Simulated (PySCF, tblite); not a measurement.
# C6H18GaN: geometry, infrared bands and NMR shifts

Aim: predict the infrared bands and NMR shifts of C6H18GaN (`C[CH2][Ga@@H-]([NH3+])[C](C)(C)C`).

Computed with tblite 0.8.0 and PySCF 2.14.0, with density-fitted response routines of our own, on a single molecule in the gas phase. Atoms are numbered from 0 throughout.

### 1 Starting geometry

26 atoms, charge 0, multiplicity 1; geometry from: force field or distance geometry start.

Bonds of the start (Å): C0–C1 1.52, C1–Ga2 1.99, Ga2–N3 1.93, Ga2–C4 2.04, C4–C5 1.53, C4–C6 1.54, C4–C7 1.53, C0–H8 1.11, C0–H9 1.10, C0–H10 1.11, C1–H11 1.12, C1–H12 1.12, Ga2–H13 1.61, N3–H14 1.04, N3–H15 1.04, N3–H16 1.04, C5–H17 1.12, C5–H18 1.12, C5–H19 1.10, C6–H20 1.10, C6–H21 1.11, C6–H22 1.10, C7–H23 1.10, C7–H24 1.11, C7–H25 1.13.

### 2 Optimising the geometry with GFN2-xTB

The job: settings as JSON, then the geometry in Å.

```
{"job": {"kind": "relax", "xc": "GFN2-xTB", "basis": "xTB"}, "charge": 0, "multiplicity": 1}
C      2.800800    -0.414100    -0.669800
C      2.105900    -0.069800     0.639400
Ga     0.408300     0.936400     0.364000
N      0.471300     1.906600    -1.300900
C     -1.188200    -0.326700     0.363700
C     -1.394100    -0.867100     1.776200
C     -0.910900    -1.479600    -0.617800
C     -2.429000     0.454100    -0.087200
H      2.119100    -1.015300    -1.309400
H      3.708100    -1.001400    -0.467300
H      3.071400     0.518100    -1.205200
H      1.878700    -1.013900     1.201200
H      2.783600     0.549100     1.280300
H      0.218000     1.990800     1.562000
H      0.450400     1.239300    -2.092400
H      1.347200     2.464000    -1.324900
H     -0.346100     2.545700    -1.362000
H     -0.488600    -1.424800     2.118500
H     -1.577100    -0.030000     2.495700
H     -2.252300    -1.557600     1.819400
H     -0.729500    -1.089800    -1.634800
H     -0.021300    -2.058300    -0.289100
H     -1.774100    -2.167100    -0.638900
H     -2.630300     1.302500     0.585600
H     -2.303000     0.843100    -1.120400
H     -3.339200    -0.211700    -0.072800
```

Launch:

```
$ OMP_NUM_THREADS=1 python probes_run.py task.json out
```

This one command runs all jobs of the session in turn.

The program printed:

```text
step      E/eV     max force
  0    -709.72976    2.523
  1    -709.92558    1.842
  2    -710.05668    0.931
  3    -710.11335    0.546
  4    -710.16252    0.575
  5    -710.19133    0.476
  6    -710.22327    0.460
  7    -710.24604    0.445
  8    -710.26174    0.303
  9    -710.27141    0.182
 10    -710.28107    0.216
 11    -710.28977    0.203
 12    -710.29519    0.194
 13    -710.29888    0.173
 14    -710.30309    0.136
 15    -710.30822    0.184
 16    -710.31319    0.170
 17    -710.31668    0.105
 18    -710.31879    0.083
 19    -710.32034    0.072
 20    -710.32176    0.094
 21    -710.32306    0.077
 22    -710.32436    0.091
 23    -710.32590    0.076
 24    -710.32773    0.107
 25    -710.32952    0.106
 26    -710.33084    0.069
 27    -710.33181    0.069
 28    -710.33282    0.082
 29    -710.33401    0.108
 30    -710.33515    0.087
 31    -710.33602    0.062
 32    -710.33665    0.050
 33    -710.33718    0.068
 34    -710.33766    0.064
 35    -710.33813    0.079
 36    -710.33865    0.084
 37    -710.33927    0.066
 38    -710.33995    0.075
 39    -710.34056    0.057
 40    -710.34105    0.061
 41    -710.34152    0.065
 42    -710.34204    0.071
 43    -710.34253    0.066
 44    -710.34292    0.041
 45    -710.34328    0.048
 46    -710.34369    0.052
 47    -710.34412    0.064
 48    -710.34448    0.045
 49    -710.34476    0.040
 50    -710.34503    0.043
 51    -710.34538    0.055
 52    -710.34575    0.052
 53    -710.34602    0.032
 54    -710.34621    0.033
 55    -710.34641    0.043
 56    -710.34670    0.055
 57    -710.34705    0.053
 58    -710.34743    0.049
 59    -710.34781    0.062
 60    -710.34822    0.060
 61    -710.34863    0.061
 62    -710.34899    0.046
 63    -710.34925    0.030
 64    -710.34946    0.031
 65    -710.34966    0.038
 66    -710.34984    0.040
 67    -710.35001    0.036
 68    -710.35020    0.038
 69    -710.35040    0.036
 70    -710.35059    0.036
 71    -710.35074    0.035
 72    -710.35089    0.034
 73    -710.35108    0.039
 74    -710.35132    0.035
 75    -710.35153    0.032
 76    -710.35168    0.024
 77    -710.35178    0.027
 78    -710.35188    0.024
 79    -710.35197    0.018
 80    -710.35206    0.019
 81    -710.35212    0.018
 82    -710.35218    0.021
 83    -710.35223    0.017
 84    -710.35229    0.018
 85    -710.35236    0.021
 86    -710.35244    0.025
 87    -710.35250    0.018
 88    -710.35255    0.017
 89    -710.35260    0.016
 90    -710.35266    0.021
 91    -710.35272    0.022
 92    -710.35277    0.014
 93    -710.35281    0.013
 94    -710.35284    0.013
 95    -710.35286    0.009
```

Along the way: (not every step is listed)

```
step  energy from step 0 (eV)  largest force (eV/Å)
   0                   0.0000                2.5233
   1                  -0.1958                1.8424
   2                  -0.3269                0.9307
   3                  -0.3836                0.5458
   4                  -0.4328                0.5747
   5                  -0.4616                0.4762
   6                  -0.4935                0.4598
   7                  -0.5163                0.4446
   8                  -0.5320                0.3033
  16                  -0.5834                0.1702
  24                  -0.5980                0.1073
  32                  -0.6069                0.0500
  40                  -0.6113                0.0612
  48                  -0.6147                0.0454
  56                  -0.6169                0.0549
  64                  -0.6197                0.0310
  72                  -0.6211                0.0338
  80                  -0.6223                0.0194
  88                  -0.6228                0.0175
  90                  -0.6229                0.0213
  91                  -0.6230                0.0220
  92                  -0.6230                0.0136
  93                  -0.6230                0.0130
  94                  -0.6231                0.0128
  95                  -0.6231                0.0088
```

Distances of close pairs at the start and the end, largest changes first:

```
  bond  before (Å)  after (Å)  change (Å)
Ga2–N3       1.928      2.222      +0.294
C1–Ga2       1.993      2.056      +0.063
Ga2–C4       2.036      2.075      +0.039
C7–H25       1.128      1.092      -0.036
C5–H18       1.119      1.093      -0.026
C5–H17       1.117      1.093      -0.024
C1–H11       1.122      1.098      -0.023
N3–H16       1.039      1.017      -0.022
```

The next job starts from the end point, and lists it.

### 3 Harmonic vibrations with GFN2-xTB

The job: settings as JSON, then the geometry in Å.

```
{"job": {"kind": "ir", "xc": "GFN2-xTB", "basis": "xTB"}, "charge": 0, "multiplicity": 1}
C      2.909940    -0.380709    -0.709356
C      2.356640     0.018653     0.666136
Ga     0.445171     0.774011     0.620048
N      0.518650     1.909353    -1.289042
C     -1.255656    -0.389776     0.380636
C     -1.589922    -0.956042     1.766751
C     -1.063497    -1.553501    -0.592382
C     -2.433035     0.475641    -0.078395
H      2.219389    -1.051322    -1.222642
H      3.868639    -0.894147    -0.616007
H      3.065561     0.497082    -1.339088
H      2.383852    -0.868233     1.313522
H      3.043488     0.738555     1.131481
H      0.154006     2.101651     1.452544
H      0.676517     1.336719    -2.114388
H      1.266723     2.595373    -1.223225
H     -0.360545     2.408298    -1.399318
H     -0.779569    -1.598425     2.120823
H     -1.713700    -0.139427     2.483199
H     -2.511671    -1.543343     1.747486
H     -0.856389    -1.187026    -1.600257
H     -0.223582    -2.173286    -0.274320
H     -1.954314    -2.184641    -0.637368
H     -2.503102     1.369745     0.546321
H     -2.308044     0.786671    -1.117908
H     -3.376594    -0.069257    -0.001976
```

The program printed:

```text
mode    cm-1     km/mol
  1      25.7      2.51
  2      36.3      0.23
  3      68.9      0.30
  4      81.3      6.98
  5     106.3      7.03
  6     124.0      0.12
  7     141.9      0.55
  8     165.0      1.43
  9     208.5      2.49
 10     225.9      0.22
 11     234.7      0.30
 12     244.4      3.03
 13     252.0      7.44
 14     261.4     29.09
 15     276.6      2.57
 16     335.6     61.79
 17     371.0     38.59
 18     373.8      6.70
 19     387.1     31.58
 20     457.7     12.32
 21     515.3      7.18
 22     537.0     79.85
 23     545.3    239.21
 24     636.9    328.52
 25     847.5      5.24
 26     929.5     12.86
 27     953.2      0.03
 28     962.9      0.94
 29     964.8      0.52
 30     987.2      9.36
 31    1016.9      2.60
 32    1020.5      4.02
 33    1034.1      6.38
 34    1182.3    246.86
 35    1194.8     27.81
 36    1204.3      1.28
 37    1217.6      0.65
 38    1230.6      8.03
 39    1241.4      3.91
 40    1392.4      0.53
 41    1395.6      1.31
 42    1405.7      0.69
 43    1415.1      1.49
 44    1471.0     23.69
 45    1485.0      9.38
 46    1486.1     19.21
 47    1487.4     40.01
 48    1492.2      1.49
 49    1493.7      3.64
 50    1501.6    271.12
 51    1505.3     26.50
 52    1506.0     12.73
 53    1508.1      5.19
 54    1512.9    301.95
 55    1517.5      1.66
 56    2871.4     73.36
 57    2892.1     48.64
 58    2946.4     20.45
 59    2950.2     21.80
 60    2952.0      1.22
 61    2958.0    119.63
 62    2960.0    150.35
 63    2961.9      7.33
 64    2965.3     67.59
 65    2970.5     80.87
 66    2972.0    110.65
 67    2978.2     63.68
 68    2982.6     35.01
 69    2989.4     36.92
 70    3367.8     29.78
 71    3390.2      9.14
 72    3394.1      8.49
```

The strongest bands and the atoms that carry them (share of the mass-weighted mode):

```
cm⁻¹  km/mol                                  atoms
 545   239.2                               H13 63 %
 637   328.5  H13 39 %, H12 19 %, H11 16 %, C1 13 %
1182   246.9  H16 25 %, H15 25 %, H14 25 %, N3 14 %
1502   271.1                     H13 29 %, H20 12 %
1513   301.9                     H13 37 %, H25 15 %
2958   119.6           H23 28 %, H22 24 %, H20 16 %
2960   150.3           H24 40 %, H25 21 %, H22 17 %
2972   110.7           H24 40 %, H25 28 %, H20 16 %
```

### 4 Nuclear shieldings: PBE0/pcSseg-1

The job, as its differences from that of step 3:

```diff
@@ -1,2 +1,2 @@
-{"job": {"kind": "ir", "xc": "GFN2-xTB", "basis": "xTB"}, "charge": 0, "multiplicity": 1}
+{"job": {"kind": "nmr", "xc": "PBE0", "basis": "pcSseg-1"}, "charge": 0, "multiplicity": 1}
 C      2.909940    -0.380709    -0.709356
```

Method: GIAO PBE0/pcSseg-1 NMR shielding, non-relativistic, gas phase.

The program printed:

```text
coarse grid: 88112 points
cycle   1  E = -2218.0869475257  dE = -3.004e-01  |g| = 1.070e+00  |ddm| = 4.299e+00
cycle   2  E = -2218.0036899535  dE =  8.326e-02  |g| = 1.262e+00  |ddm| = 1.525e+00
cycle   3  E = -2218.2333437764  dE = -2.297e-01  |g| = 1.037e-01  |ddm| = 9.481e-01
cycle   4  E = -2218.2352613032  dE = -1.918e-03  |g| = 3.968e-02  |ddm| = 1.293e-01
cycle   5  E = -2218.2356209653  dE = -3.597e-04  |g| = 9.692e-03  |ddm| = 4.104e-02
cycle   6  E = -2218.2356439200  dE = -2.295e-05  |g| = 2.362e-03  |ddm| = 1.235e-02
cycle   7  E = -2218.2356452709  dE = -1.351e-06  |g| = 6.733e-04  |ddm| = 2.798e-03
final grid: 188232 points
cycle   8  E = -2218.2355190891  dE = -2.754e-07  |g| = 7.855e-04  |ddm| = 4.436e-03
cycle   9  E = -2218.2355189772  dE =  1.119e-07  |g| = 1.020e-03  |ddm| = 1.744e-03
cycle  10  E = -2218.2355192527  dE = -2.755e-07  |g| = 9.671e-05  |ddm| = 1.022e-03
cycle  11  E = -2218.2355192549  dE = -2.167e-09  |g| = 1.836e-05  |ddm| = 1.021e-04
cycle  12  E = -2218.2355192550  dE = -7.640e-11  |g| = 5.315e-06  |ddm| = 2.554e-05
converged SCF energy = -2218.2355192550

GIAO shielding tensors (ppm)
atom      isotropic    diamagn.    paramagn.     s11        s22        s33       span
  0 C      172.793     247.398     -74.605    164.778    168.044    185.558     20.780
  1 C      179.974     251.263     -71.289    173.770    176.197    189.955     16.186
  2 Ga    1442.453    2640.044   -1197.590   1346.719   1427.922   1552.719    206.000
  3 N      244.917     319.061     -74.144    224.566    250.315    259.869     35.303
  4 C      159.974     246.896     -86.922    155.594    159.235    165.092      9.498
  5 C      156.291     248.938     -92.647    137.108    146.021    185.743     48.635
  6 C      154.511     248.997     -94.486    138.847    141.436    183.250     44.403
  7 C      153.827     249.405     -95.578    134.731    142.056    184.694     49.963
  8 H       30.537      32.453      -1.917     25.183     31.130     35.297     10.115
  9 H       30.022      27.943       2.080     24.616     27.030     38.421     13.805
 10 H       31.056      31.226      -0.170     26.268     30.557     36.344     10.076
 11 H       30.862      32.634      -1.772     26.472     29.289     36.824     10.352
 12 H       30.972      31.426      -0.454     25.822     28.944     38.150     12.328
 13 H       27.006      31.411      -4.406     21.399     22.419     37.199     15.801
 14 H       29.855      32.547      -2.692     24.164     26.254     39.147     14.983
 15 H       30.048      30.475      -0.428     23.407     25.872     40.864     17.457
 16 H       29.775      31.561      -1.786     22.367     27.316     39.641     17.274
 17 H       30.376      32.000      -1.624     25.190     29.337     36.600     11.409
 18 H       30.268      31.637      -1.369     25.537     28.584     36.682     11.145
 19 H       31.048      31.544      -0.496     27.644     28.032     37.468      9.825
 20 H       30.578      33.428      -2.849     26.056     29.710     35.970      9.914
 21 H       30.047      32.957      -2.910     25.151     29.298     35.690     10.539
 22 H       30.786      32.259      -1.473     27.266     27.974     37.117      9.852
 23 H       30.026      32.183      -2.157     25.495     28.573     36.009     10.514
 24 H       30.862      33.111      -2.249     26.077     30.138     36.370     10.293
 25 H       30.873      31.807      -0.934     27.247     28.140     37.231      9.984
```

Wall time 2 min (1 thread of Arm Neoverse N1, shared host); peak memory 1.2 GiB.

The references, computed at this level on geometries of the same kind, shield at (ppm): 1H TMS 31.72, 13C TMS 186.9, 15N NH3 267.7. Their shielding less the atom's gives the shift. The references are single molecules in the gas phase, so shifts against H2O, NH3, PH3, H3PO4 or CFCl3 are not on the usual liquid scales and can be off by tens of ppm. Atoms listed in one row are averaged.

```
                             atoms                                     environment  σ (ppm)  δ (ppm)
                        C5, C6, C7                                   methyl carbon    154.9     32.0
                                C4       fully substituted sp3 carbon bonded to Ga    160.0     27.0
                                C0                                   methyl carbon    172.8     14.1
                                C1                            sp3 CH2 bonded to Ga    180.0      7.0
                               H13               hydrogen on a Ga bonded to 2 C, N    27.01     4.71
                     H14, H15, H16  hydrogen on a donor nitrogen of a Lewis adduct    29.89     1.82
                       H8, H9, H10                     hydrogen on a methyl carbon    30.54     1.18
H17, H18, H19, H20, H21 and 4 more                     hydrogen on a methyl carbon    30.54     1.18
                               H11             hydrogen on an sp3 CH2 bonded to Ga    30.86     0.86
                               H12             hydrogen on an sp3 CH2 bonded to Ga    30.97     0.74
                               Ga2                          Ga bonded to 2 C, N, H     1442        –
                                N3                donor nitrogen of a Lewis adduct    244.9     22.8
```

Charges from the same density, by scheme (e):

```
     atoms  Mulliken    IAO  Hirshfeld  ESP fit
        C0     -0.29  -0.40      -0.13    -0.13
        C1     -0.62  -0.53      -0.20    -0.05
       Ga2      0.78   0.50       0.33     0.23
        N3     -0.50  -0.58      -0.17    -0.61
        C4     -0.84  -0.19      -0.08     0.62
C5, C6, C7     -0.17  -0.40      -0.13    -0.53
```

Mayer bond orders: C0–C1 1.04, C1–Ga2 0.83, Ga2–N3 0.27, Ga2–C4 0.71, C4–C5 1.02, C4–C6 1.01, C4–C7 1.01.

### 5 Summary of results

```
                                                               quantity                                   value
                              strongest single infrared mode (GFN2-xTB)                    637 cm⁻¹, 329 km/mol
                                           zero-point energy (GFN2-xTB)                          139.6 kcal/mol
13C shifts against TMS (PBE0/pcSseg-1, means over atoms taken as alike)               32.0, 27.0, 14.1, 7.0 ppm
 1H shifts against TMS (PBE0/pcSseg-1, means over atoms taken as alike)  4.71, 1.82, 1.18, 1.18, 0.86, 0.74 ppm
                                 15N shifts against NH3 (PBE0/pcSseg-1)                                22.8 ppm
                                       shieldings of Ga (PBE0/pcSseg-1)                          Ga2 1442.5 ppm
```

In words: The optimisation took 95 steps and gained 0.623 eV; among the close pairs (by a distance rule), Ga2–N3 changed most, from 1.928 to 2.222 Å. No mode is imaginary among the 72: a minimum at this level. The strongest single mode, at 637 cm⁻¹, is spread over several atoms, H13, H12, H11, C1 among them. Unscaled tight-binding wavenumbers are off by several per cent, some by more. Its intensities can rank the bands wrongly. At PBE0/pcSseg-1: The largest span, 206 ppm, is at Ga2, where the paramagnetic term is -1198 ppm. Spin-orbit coupling is left out, which matters for shieldings and couplings at and beside the heavy atoms.
